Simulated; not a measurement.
**Nb: a slab and its surfaces, (11-20), 3 layers**

What do the surfaces of Nb (11-20), 3 layers cost, and how tightly do they hold an electron? Methods of the runs shown: PAW. Its runs: bulk cell relaxed (PAW); bulk in the slab's orientation (PAW); the reference run (PAW); atoms relaxed (PAW); no images along the normal (PAW); core holes in 3d of Nb (PAW).

Method: DFT, PBEsol, PAW with the program's default frozen-core files, scalar-relativistic.

1 further run of the same task is left out (it didn't finish). Runs told in other sessions of the task aren't counted.

### 1 The system as given

Symmetry: P6_3/mmc, No. 194, hexagonal system. The conventional cell has a = 2.922 Å, b = 2.922 Å, c = 4.733 Å, α = 90.00°, β = 90.00°, γ = 120.00°. Nb (site symmetry -6m2) is surrounded by 12 Nb at 2.91 to 2.92 Å.

Coordinates:

```cif
data_structure
_symmetry_space_group_name_H-M 'P6_3/mmc'
_symmetry_Int_Tables_number 194
_cell_length_a 2.9216
_cell_length_b 2.9216
_cell_length_c 4.7329
_cell_angle_alpha 90.000
_cell_angle_beta 90.000
_cell_angle_gamma 120.000
_cell_volume 34.99
loop_
_atom_site_label
_atom_site_type_symbol
_atom_site_symmetry_multiplicity
_atom_site_Wyckoff_symbol
_atom_site_fract_x
_atom_site_fract_y
_atom_site_fract_z
_atom_site_occupancy
Nb1 Nb 2 c 0.33333 0.66667 0.25000 1
```

The file gives the conventional cell by its symmetry; the runs use the cell typed in the input.

Atoms are numbered in the order of the input: Nb1, Nb2.

### 2 Bulk cell relaxed, PAW

input.yaml

```yaml
crystal:
  lattice:
    - [2.921569454, 0.0, 0.0]
    - [-1.460784727, 2.5301533661, 0.0]
    - [0.0, 0.0, 4.7329425156]
  atoms:
    - { symbol: Nb, position: [0.3333333333, 0.6666666667, 0.25] }
    - { symbol: Nb, position: [0.6666666667, 0.3333333333, 0.75] }
kpoints:
  mp_grid: { grid: [17, 17, 9] }
scf:
  occupations: { method: fermi_dirac, width: 0.1 }
hamiltonian:
  xc: pbesol
  pseudopotentials: { kind: paw }
output:
  forces: true
  stress: true
relax:
  f_tol: 0.005
  max_steps: 40
  cell: {}
```

The run is started by

```sh
$ dft run input.yaml --threads 2 --pin off --max-ram 4096MiB --backend cpu --events-out ev --progress --plain --runs-dir out
```

Log (excerpt; [...] marks lines left out):

```text
[...]
Pseudopotentials: kind: paw
Pseudopotential: Nb, paw, valence charge 13, recommended cutoff 420 eV (normal)
Functional definition: PBEsol
[...]
Crystal: 2 atoms, lattice volume = 34.986 Å³
Basis set: ecut = 420 eV, 687 PW (Γ), exchange–correlation on 40×40×64 points (8 copies of the dense FFT grid, shifted against one another)
Bands: 17, of which v1, the nominal top of the filled ones, is band 13 counted from 1 (12 counted from 0)
Symmetry: 24 space group operations
Space group: P63/mmc (ITA 194), of the structure as read, at distance tolerance 3.3e-5 Å
k-points: 165 of 2601
[...]
relax step   3: F+E_penalty+E_count = -8990.28881441 eV  Δ(F+E_penalty+E_count) = -5.117e-2 eV  max|allowed force component| = 8.616e-17 eV/Å  Δτ_max = 0.0000 Å  P = -3.791 GPa  Ω = 36.887 Å³  energy of the carried Pulay correction = -2.593e-4 eV  (6 SCF iters, dr2 threshold 2.00e-7 eV, accepted)
[...]
relax step   4: F+E_penalty+E_count = -8990.31525110 eV  Δ(F+E_penalty+E_count) = -2.644e-2 eV  max|allowed force component| = 6.650e-17 eV/Å  Δτ_max = 0.0000 Å  P = +1.512 GPa  Ω = 35.866 Å³  energy of the carried Pulay correction = -9.468e-5 eV  (6 SCF iters, dr2 threshold 2.00e-7 eV, accepted)
[...]
SCF iter   1: F=—  HF=-8990.329995 eV  |F-HF|=—  |Δ(HF+E_count)|=         —  Δρ=3.57e-3  dr2=5.57e-3  ethr=2.09e-5  ⟨swp⟩=1.3  Hψ=18856  notcnv=0
[...]
```

### 3 The log goes on: bulk cell relaxed

Output, continued (excerpt; [...] marks lines left out):

```text
SCF iter   2: F=—  HF=-8990.328738 eV  |F-HF|=—  |Δ(HF+E_count)|=   1.26e-3  Δρ=2.07e-3  dr2=1.95e-3  ethr=2.09e-5  ⟨swp⟩=1.0  Hψ=2805  notcnv=0
[...]
relax step   5: F+E_penalty+E_count = -8990.32803986 eV  Δ(F+E_penalty+E_count) = -1.279e-2 eV  max|allowed force component| = 2.776e-17 eV/Å  Δτ_max = 0.0000 Å  P = +0.290 GPa  Ω = 36.024 Å³  energy of the carried Pulay correction = -1.259e-4 eV  (6 SCF iters, dr2 threshold 2.00e-7 eV, accepted)
[...]
  cell:  # Å, volume = 36.0987 Å³
    - [2.8333401483768994, -1.290287629707174e-34, -1.8924218569038552e-33]
    - [-1.4166700741884497, 2.4537445460567655, 7.71050330511997e-35]
    - [-2.879921989570684e-33, -1.6257624134673217e-33, 5.192351255562109]
  atoms:
    - { symbol: Nb, position: [0.3333333333333333, 0.6666666666666666, 0.24999999999999997] }
    - { symbol: Nb, position: [0.6666666666666666, 0.3333333333333333, 0.75] }
```

It took 30 s on 2 threads of Arm Neoverse N1, shared host; peak memory 0.37 GiB.

Step by step:

```csv
step,energy from step 1 (eV/cell),largest force component (eV/Å),pressure (GPa),volume (Å³)
1,0.0000,0.0000,5.74,34.99
2,-0.0533,0.0000,-5.37,37.28
3,-0.1045,0.0000,-3.79,36.89
4,-0.1309,0.0000,1.51,35.87
5,-0.1437,0.0000,0.29,36.02
6,-0.1442,0.0000,-0.02,36.10
7,-0.1446,0.0000,0.00,36.10
```

Step 1 is the start. Step 7 repeats the geometry before on a plane-wave basis chosen anew for that cell, so the energy can jump there without any move; the table keeps such jumps.

| input's cell | before | after | change |
| --- | --- | --- | --- |
| a (Å) | 2.922 | 2.833 | -3.0 % |
| b (Å) | 2.922 | 2.833 | -3.0 % |
| c (Å) | 4.733 | 5.192 | +9.7 % |
| volume (Å³/atom) | 17.49 | 18.05 | +3.2 % |

### 4 Bulk in the slab's orientation, PAW

input.yaml

```yaml
crystal:
  lattice:
    - [0.0, 4.9074890921, 0.0]
    - [0.0, 0.0, 5.1923512556]
    - [2.8333401484, 0.0, 0.0]
  atoms:
    - { symbol: Nb, position: [0.333333333, 0.25, 0.0] }
    - { symbol: Nb, position: [0.833333333, 0.25, 0.5] }
    - { symbol: Nb, position: [0.166666667, 0.75, 0.5] }
    - { symbol: Nb, position: [0.666666667, 0.75, 0.0] }
kpoints:
  mp_grid: { grid: [8, 7, 13] }
scf:
  occupations: { method: fermi_dirac, width: 0.1 }
hamiltonian:
  xc: pbesol
  pseudopotentials: { kind: paw }
output:
  forces: true
  stress: true
  eigenvalues: true
```

The run is started by

```sh
$ dft run input.yaml --threads 2 --pin off --max-ram 4096MiB --backend cpu --events-out ev --progress --plain --runs-dir out
```

Log (excerpt; [...] marks lines left out):

```text
[...]
Pseudopotentials: kind: paw
Pseudopotential: Nb, paw, valence charge 13, recommended cutoff 420 eV (normal)
Functional definition: PBEsol
[...]
Crystal: 4 atoms, lattice volume = 72.197 Å³
Basis set: ecut = 420 eV, 1413 PW (Γ), exchange–correlation on 72×72×40 points (8 copies of the dense FFT grid, shifted against one another)
Bands: 32, of which v1, the nominal top of the filled ones, is band 26 counted from 1 (25 counted from 0)
[...]
  atom   1  Nb    -0.00000000     0.00370342    -0.00000000
  atom   2  Nb    -0.00000000     0.00370342    -0.00000000
  atom   3  Nb     0.00000000    -0.00370342     0.00000000
  atom   4  Nb     0.00000000    -0.00370342     0.00000000
[...]
--- Stress (GPa, compression-positive) ---
       -0.129880      -0.000000       0.000000
       -0.000000       0.013668      -0.000000
        0.000000      -0.000000       0.094798
  P = ⅓ Tr σ = -0.0071 GPa (-0.071 kbar)
--- Band table (eV; the first three rows and the last of 140) ---
[...]
```

Wall time 17 s (2 threads of Arm Neoverse N1, shared host); peak memory 0.49 GiB.

In short: pressure -0.01 GPa; no gap; largest force 0.004 eV/Å.

### 5 The slab

The slab cell holds 6 atoms: a = 4.907 Å, b = 5.192 Å, c = 18.833 Å, α = 90.00°, β = 90.00°, γ = 90.00°.

### 6 Slab as cut, PAW

input.yaml

```yaml
crystal:
  lattice:
    - [4.9074890921, 0.0, 0.0]
    - [0.0, 5.1923512556, 0.0]
    - [0.0, 0.0, 18.8333]
  atoms:
    - { symbol: Nb, position: [0.333333333, 0.75, 0.424778447] }
    - { symbol: Nb, position: [0.666666667, 0.25, 0.424778447] }
    - { symbol: Nb, position: [0.833333333, 0.75, 0.5] }
    - { symbol: Nb, position: [0.166666667, 0.25, 0.5] }
    - { symbol: Nb, position: [0.333333333, 0.75, 0.575221553] }
    - { symbol: Nb, position: [0.666666667, 0.25, 0.575221553] }
kpoints:
  mp_grid: { grid: [8, 7, 1] }
scf:
  occupations: { method: fermi_dirac, width: 0.1 }
hamiltonian:
  xc: pbesol
  pseudopotentials: { kind: paw }
output:
  forces: true
  stress: true
  eigenvalues: true
  populations: true
efield:
  axis: 3
  amplitude: 0
  dipole_correction: true
```

The run is started by

```sh
$ dft run input.yaml --threads 2 --pin off --max-ram 4096MiB --backend cpu --events-out ev --progress --plain --runs-dir out
```

Log:

```text
Engine: dft
Pseudopotentials: kind: paw
Pseudopotential: Nb, paw, valence charge 13, recommended cutoff 420 eV (normal)
Functional definition: PBEsol
  exchange = pbesol_x
  correlation = pbesol_c
Crystal: 6 atoms, lattice volume = 479.899 Å³
Basis set: ecut = 420 eV, 9363 PW (Γ), exchange–correlation on 72×72×256 points (8 copies of the dense FFT grid, shifted against one another)
Bands: 47, of which v1, the nominal top of the filled ones, is band 39 counted from 1 (38 counted from 0)
Symmetry: 4 space group operations
k-points: 20 of 56
Non-local potential: Nb, projectors of the file, l = 0: 3, l = 1: 2, l = 2: 2, l = 3: 1
PAW form: soft (Blöchl's): semilocal exchange-correlation on the pseudo side does not see the compensation charge
PAW frozen core: Nb, regenerated for the run's functional, and the local potential with it (the file was generated under x = pbe(κ = 0.804, μ = 0.2195149727645171), c = pbe(β = 0.06672455060314922))
PAW one-centre angular grid: Nb, 590 points (default); XC on 64 Gauss nodes
Initial density: superposition of atomic densities (neutral atoms: chi_scale 0, normalization atom), corrected by the library's trained network
Initial wavefunctions: pseudopotential atomic-orbital guess
Functional: x = pbesol(κ = 0.804, μ = 0.12345679012345678), c = pbesol(β = 0.046)
SCF iter   1: F=—  HF=-26963.484357 eV  |F-HF|=—  |Δ(HF+E_count)|=         —  Δρ=4.70e-3  dr2=1.75e-1  ethr=1.77e-3  p=0.000 e·Å  D=4.56e-14 V/Å  ΔV_dip=-0.00 eV  dr2_dipole=1.12e-7  V_vac-E_F(+/−)=3.87/3.87 eV  ⟨swp⟩=9.8  Hψ=4360  notcnv=0
efield: sawtooth ramp at fractional position 0.9500 (placed from the atoms, in the widest stretch of the axis that holds none; the zero of the levels goes with the place), width 0.1000; the density the first Hamiltonian is built on has a dipole p = 0.000 e·Å; the dipole correction subtracts the counter field D = 4.56e-14 V/Å, which shifts the + side's vacuum level by -0.00 eV against the − side's; the planar-averaged density in the ramp window peaks in size at 3.6e-5 e/Å³
preconditioner: auto → LDOS  [metal: Δε(μ)=0.024 eV  Ē_g=2.535 eV  σ=0.100 eV  W_gap=0.06  n_scr=68 (ndim 8)  ℏωp=9.3 eV  f_vac=0.629  D(μ)=9.15/eV (n_scr^D=58)  β→1.0]
SCF iter   2: F=—  HF=-26963.489107 eV  |F-HF|=—  |Δ(HF+E_count)|=   4.75e-3  Δρ=2.95e-3  dr2=1.20e-1  ethr=2.24e-4  p=-0.000 e·Å  D=-1.54e-5 V/Å  ΔV_dip=0.00 eV  dr2_dipole=3.37e-7  V_vac-E_F(+/−)=3.63/3.63 eV  ⟨swp⟩=3.0  Hψ=2092  notcnv=0
SCF iter   3: F=—  HF=-26963.469755 eV  |F-HF|=—  |Δ(HF+E_count)|=   1.94e-2  Δρ=6.64e-4  dr2=3.88e-3  ethr=1.54e-4  p=-0.000 e·Å  D=-6.98e-6 V/Å  ΔV_dip=0.00 eV  dr2_dipole=9.61e-10  V_vac-E_F(+/−)=3.69/3.69 eV  ⟨swp⟩=2.0  Hψ=1570  notcnv=0
SCF iter   4: F=—  HF=-26963.470090 eV  |F-HF|=—  |Δ(HF+E_count)|=   3.36e-4  Δρ=2.17e-4  dr2=2.42e-4  ethr=4.98e-6  p=-0.000 e·Å  D=-3.05e-6 V/Å  ΔV_dip=0.00 eV  dr2_dipole=4.81e-10  V_vac-E_F(+/−)=3.67/3.67 eV  ⟨swp⟩=2.5  Hψ=1770  notcnv=0
SCF iter   5: F=—  HF=-26963.470275 eV  |F-HF|=—  |Δ(HF+E_count)|=   1.85e-4  Δρ=6.35e-5  dr2=2.37e-5  ethr=3.10e-7  p=-0.000 e·Å  D=-1.65e-6 V/Å  ΔV_dip=0.00 eV  dr2_dipole=7.46e-11  V_vac-E_F(+/−)=3.66/3.66 eV  ⟨swp⟩=2.1  Hψ=1607  notcnv=0
SCF iter   6: F=—  HF=-26963.470209 eV  |F-HF|=—  |Δ(HF+E_count)|=   6.58e-5  Δρ=2.11e-5  dr2=4.77e-6  ethr=3.04e-8  p=-0.000 e·Å  D=-5.56e-7 V/Å  ΔV_dip=0.00 eV  dr2_dipole=7.53e-13  V_vac-E_F(+/−)=3.66/3.66 eV  ⟨swp⟩=2.5  Hψ=1343  notcnv=0
SCF iter   7: F=—  HF=-26963.470211 eV  |F-HF|=—  |Δ(HF+E_count)|=   1.03e-6  Δρ=6.21e-6  dr2=4.09e-7  ethr=6.12e-9  p=-0.000 e·Å  D=-2.97e-7 V/Å  ΔV_dip=0.00 eV  dr2_dipole=1.06e-12  V_vac-E_F(+/−)=3.66/3.66 eV  ⟨swp⟩=2.0  Hψ=1276  notcnv=0
SCF iter   8: F=-26963.470211 eV  HF=-26963.470211 eV  |F-HF|=4.48e-8  |Δ(HF+E_count)|=   3.53e-7  Δρ=2.49e-6  dr2=4.05e-8  ethr=1.28e-10  p=-0.000 e·Å  D=-1.27e-7 V/Å  ΔV_dip=0.00 eV  dr2_dipole=4.80e-13  V_vac-E_F(+/−)=3.66/3.66 eV  ⟨swp⟩=9.3  Hψ=4164  notcnv=0
SCF 1 converged in 8 iterations: F = -26963.470211 eV  dr2 = 4.05e-8
SCF converged after 8 iterations
Free energy (F): -26963.470211 eV
Harris-Foulkes:  -26963.470211 eV  (|F-HF|=4.48e-8)
Internal energy: -26963.161854 eV  (E = F + TS)
E sigma→0 (E₀):  -26963.316033 eV
Entropy (-TS):   -0.308357 eV (-51.393 meV/atom)
Fermi energy:    1.346240 eV
Dipole field:    D = 0.000000 V/Å  (p = 0.000001 e·Å, saw-weighted, corrected)
Work function:   Φ+ = 3.6627 eV   Φ− = 3.6627 eV
Levels:          The Fermi level and band energies are counted from a zero that moves with the ramp; work functions are not
--- Per-component energies (eV) ---
  E_band       = -1709.835772
  E_kinetic    = 2340.066954
  E_local      = -45450.344690  (includes V_loc(G=0)·N_el)
  E_nonlocal   = 736.240230
  E_hartree    = 21284.877000
  E_xc         = -1029.360508
  E_vxc        = -1251.757850  (∫ρ·V_xc dr)
  E_paw        = -18107.159765  (= ΣΔE_a)
  E_vpaw       = -653.821878  (= ΣTr[D̂ρ^β])
  E_aug_tail   = 0.000036  (compensation charges beyond the density's cutoff)
  E_efield     = 0.000000  (sawtooth field / dipole correction)
  E_vefield    = 0.000000  (∫n·V_field dr)
  E_ewald      = 13261.386634
  E_core_change = 1.132254  (= ΣΔE_core)
  E_smearing   = -0.308357  (= −TS)
  E_closure    = -0.000000  (closes the sum)
  Σ components = -26963.470211   (vs F -26963.470211, Δ=0.00e0)
--- Forces (eV/Å), atoms counted from 1 ---
  atom   1  Nb     0.01354284     0.00000000     2.01587694
  atom   2  Nb    -0.01354284     0.00000000     2.01587694
  atom   3  Nb    -0.73582193     0.00000000    -0.00000036
  atom   4  Nb     0.73582193     0.00000000    -0.00000036
  atom   5  Nb     0.01354265     0.00000000    -2.01587693
  atom   6  Nb    -0.01354265     0.00000000    -2.01587693
  max |Σ_I F_I| component: 6.97e-7 eV/Å
--- Stress (GPa, compression-positive) ---
       -5.800530       0.000000       0.000000
        0.000000      -4.582015       0.000000
        0.000000       0.000000      -3.813736
  P = ⅓ Tr σ = -4.7321 GPa (-47.321 kbar)
--- Band table (eV; the first three rows and the last of 20) ---
  k-point 0: bands = ["-53.5347", "-53.4578", "-53.4404", "-53.3946", "-53.1678", "-53.1513", "-29.9776", "-29.9144", "-29.8701", "-29.8592", "-29.8069", "-29.6374", "-29.5454", "-29.5046", "-29.4439", "-29.4387", "-29.3729", "-29.3089", "-29.2647", "-29.2101", "-29.1815", "-29.0645", "-28.9320", "-28.8363", "-3.5094", "-1.3850", "-1.2665", "-1.1994", "-0.8576", "-0.5432", "-0.1560", "-0.0917", "0.0781", "0.2692", "0.5197", "0.8566", "1.0799", "1.1947", "1.5151", "1.5966", "1.6291", "1.9096", "1.9277", "1.9419", "2.2447", "2.5244", "2.8205"]
  k-point 1: bands = ["-53.5305", "-53.4612", "-53.4381", "-53.3969", "-53.1674", "-53.1526", "-29.9784", "-29.8994", "-29.8790", "-29.8746", "-29.7944", "-29.6461", "-29.5394", "-29.5151", "-29.4276", "-29.4229", "-29.3795", "-29.3298", "-29.2527", "-29.2046", "-29.1618", "-29.0974", "-28.9253", "-28.8409", "-3.3529", "-1.4709", "-1.2378", "-1.1321", "-0.8029", "-0.5883", "-0.0470", "-0.0261", "-0.0159", "0.2833", "0.5088", "0.5391", "0.9030", "1.2526", "1.3968", "1.4527", "1.5345", "1.7580", "1.9692", "2.1293", "2.5007", "2.6584", "2.7750"]
  k-point 2: bands = ["-53.5190", "-53.4709", "-53.4318", "-53.4032", "-53.1661", "-53.1560", "-29.9807", "-29.9167", "-29.8910", "-29.8819", "-29.7254", "-29.6547", "-29.5617", "-29.5060", "-29.4077", "-29.4001", "-29.3997", "-29.3573", "-29.2297", "-29.1853", "-29.1696", "-29.1374", "-28.9102", "-28.8536", "-2.9103", "-1.5455", "-1.2483", "-0.9319", "-0.7278", "-0.6715", "-0.5533", "0.0133", "0.2318", "0.3065", "0.3685", "0.5961", "0.5995", "1.1323", "1.1493", "1.2674", "1.3248", "1.8251", "2.0074", "2.0746", "2.3956", "2.5409", "2.9581"]
  k-point 19: bands = ["-53.4789", "-53.4689", "-53.4223", "-53.4125", "-53.1885", "-53.1783", "-30.0554", "-30.0350", "-29.8166", "-29.7929", "-29.6700", "-29.6699", "-29.4671", "-29.4087", "-29.4065", "-29.3861", "-29.3751", "-29.3520", "-29.2929", "-29.2068", "-29.1090", "-29.0753", "-29.0310", "-29.0132", "-1.9749", "-1.8197", "-1.2828", "-1.0112", "-1.0107", "-0.8388", "-0.7551", "-0.4711", "-0.0321", "0.2289", "0.4708", "0.5025", "0.6748", "0.8416", "1.3419", "1.3634", "1.5062", "1.7527", "2.7158", "2.7869", "2.8861", "2.9342", "3.0853"]
--- Löwdin populations: 6 sites ---
  site symbol       q [e]
     0     Nb     12.9230
     1     Nb     12.9230
     2     Nb     12.9874
     3     Nb     12.9874
     4     Nb     12.9230
     5     Nb     12.9230
  spilling = 0.004274 (of n_electrons = 78.000000)
```

Wall time 47 s (2 threads of Arm Neoverse N1, shared host); peak memory 0.75 GiB.

In short: no gap; largest force 2.016 eV/Å; work function 3.66 eV.

### 7 Atoms relaxed, PAW

Edit input.yaml of step 6 so:

```diff
@@ -23,3 +23,9 @@
   eigenvalues: true
-  populations: true
+  write_density: true
+  write_potential: true
+  elf: true
+  volumetric_format: npy
+relax:
+  f_tol: 0.01
+  max_steps: 40
 efield:
```

The run is started by

```sh
$ dft run input.yaml --threads 2 --pin off --max-ram 4096MiB --backend cpu --events-out ev --progress --plain --runs-dir out
```

Log (excerpt; [...] marks lines left out):

```text
Warning: output.stress: scf.convergence.dr2_threshold = 1e-7 eV (the SCF's general default) is looser than the 6e-10 eV advised for a printed stress (1e-10 eV for each atom of the cell: 6). What an SCF threshold leaves in a stress goes as its square root, and in the free energy as the [...]
Pseudopotentials: kind: paw
Pseudopotential: Nb, paw, valence charge 13, recommended cutoff 420 eV (normal)
Functional definition: PBEsol
[...]
Crystal: 6 atoms, lattice volume = 479.899 Å³
[...]
relax step   3: F+E_penalty+E_count = -26964.35403238 eV  Δ(F+E_penalty+E_count) = -2.533e-1 eV  max|allowed force component| = 3.056e-1 eV/Å  Δτ_max = 0.1942 Å  (6 SCF iters, dr2 threshold 6.53e-5 eV, accepted)
[...]
relax step   4: F+E_penalty+E_count = -26964.51511578 eV  Δ(F+E_penalty+E_count) = -1.611e-1 eV  max|allowed force component| = 6.406e-2 eV/Å  Δτ_max = 0.1946 Å  (7 SCF iters, dr2 threshold 8.34e-6 eV, accepted)
SCF iter   1: F=—  HF=-26964.523038 eV  |F-HF|=—  |Δ(HF+E_count)|=         —  Δρ=3.44e-3  dr2=4.18e-2  ethr=5.50e-4  p=0.000 e·Å  D=2.15e-7 V/Å  ΔV_dip=-0.00 eV  dr2_dipole=3.27e-10  V_vac-E_F(+/−)=3.74/3.74 eV  ⟨swp⟩=4.6  Hψ=1985  notcnv=0
[...]
```

### 8 The log goes on: atoms relaxed, PAW files

The log, continued (excerpt; [...] marks lines left out):

```text
SCF iter   2: F=—  HF=-26964.516447 eV  |F-HF|=—  |Δ(HF+E_count)|=   6.59e-3  Δρ=1.45e-3  dr2=1.74e-2  ethr=5.36e-5  p=0.000 e·Å  D=2.00e-6 V/Å  ΔV_dip=-0.00 eV  dr2_dipole=1.04e-9  V_vac-E_F(+/−)=3.75/3.75 eV  ⟨swp⟩=2.6  Hψ=1903  notcnv=0
[...]
relax step   5: F+E_penalty+E_count = -26964.51162262 eV  Δ(F+E_penalty+E_count) = +3.493e-3 eV  max|allowed force component| = 2.673e-1 eV/Å  Δτ_max = 0.0499 Å  (7 SCF iters, dr2 threshold 2.56e-7 eV, rejected (line search))
[...]
WARN: The output density's exchange-correlation potential varies sharply where the density is thin. Do not read a vacuum level from v_tot or v_xc, or from such a field of the output density. On a cell that repeats whose density bears no net charge and no dipole along the vacuum's axis use [...]
--- Relaxed structure (7 steps of the walk, 6 accepted, 0 SCFs on fresh bases) ---
  F+E_penalty+E_count = -26964.51990990 eV   max|allowed force component| = 1.548e-3 eV/Å
  atoms:
    - { symbol: Nb, position: [0.2502581036600383, 0.75, 0.43156702861736984] }
    - { symbol: Nb, position: [0.7497418963399617, 0.25, 0.43156702861736984] }
    - { symbol: Nb, position: [0.7501090941355256, 0.75, 0.4999998397440347] }
    - { symbol: Nb, position: [0.24989090586447452, 0.25, 0.4999998397440347] }
    - { symbol: Nb, position: [0.2502583722724515, 0.75, 0.5684331316385953] }
    - { symbol: Nb, position: [0.7497416277275487, 0.25, 0.5684331316385953] }
```

It took 5.4 min on 2 threads of Arm Neoverse N1, shared host; peak memory 0.79 GiB.

Relaxation path:

```csv
step,energy from step 1 (eV/cell),largest force component (eV/Å)
1,0.0000,2.0160
2,-0.6305,1.0224
3,-0.8838,0.3056
4,-1.0449,0.0641
5x,-1.0414,0.2673
6,-1.0490,0.0235
7,-1.0497,0.0015
```

Step 1 is the start. 1 step was tried and not accepted (5; marked x where the table lists them).

The largest move, 0.43 Å, is shared by several atoms, Nb1 among them.

Result: no gap; work function 3.75 eV.

(Part 1 of 2 ends here.)
